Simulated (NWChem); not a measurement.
Isomers of CH3F3Si, each optimised at PBE0/def2-SVP with NWChem, gas phase unless a solvent is named. Flexible species stand in one conformer each, which need not be the lowest.  Relative energies count from the lowest isomer at each level and are electronic, without zero-point energy, on those geometries.

A: [SiH](F)(F)CF
B: F[SiH2]C(F)F
C: [SiH3]C(F)(F)F
D: C[Si](F)(F)F

Q: Which isomer is lowest, and do the levels agree? Levels: PBE0/def2-SVP; PBE/def2-SVP; B3LYP/def2-SVP; r2SCAN/def2-SVP; PW6B95/def2-SVP; BLYP/def2-SVP; PBE0/def2-SVP.

A: All put D lowest.
```csv
quantity,A,B,C,D
"relative energy, PBE0/def2-SVP (kcal/mol)",63.3,106.4,130.4,0.0
"relative energy, PBE/def2-SVP (kcal/mol)",61.4,102.8,125.7,0.0
"relative energy, B3LYP/def2-SVP (kcal/mol)",62.4,105.8,131.5,0.0
"relative energy, r2SCAN/def2-SVP (kcal/mol)",65.5,109.6,134.0,0.0
"relative energy, PW6B95/def2-SVP (kcal/mol)",63.9,108.2,133.8,0.0
"relative energy, BLYP/def2-SVP (kcal/mol)",60.6,102.7,127.9,0.0
"relative energy, PBE0/def2-SVP (kcal/mol)",63.3,106.4,130.4,0.0
```
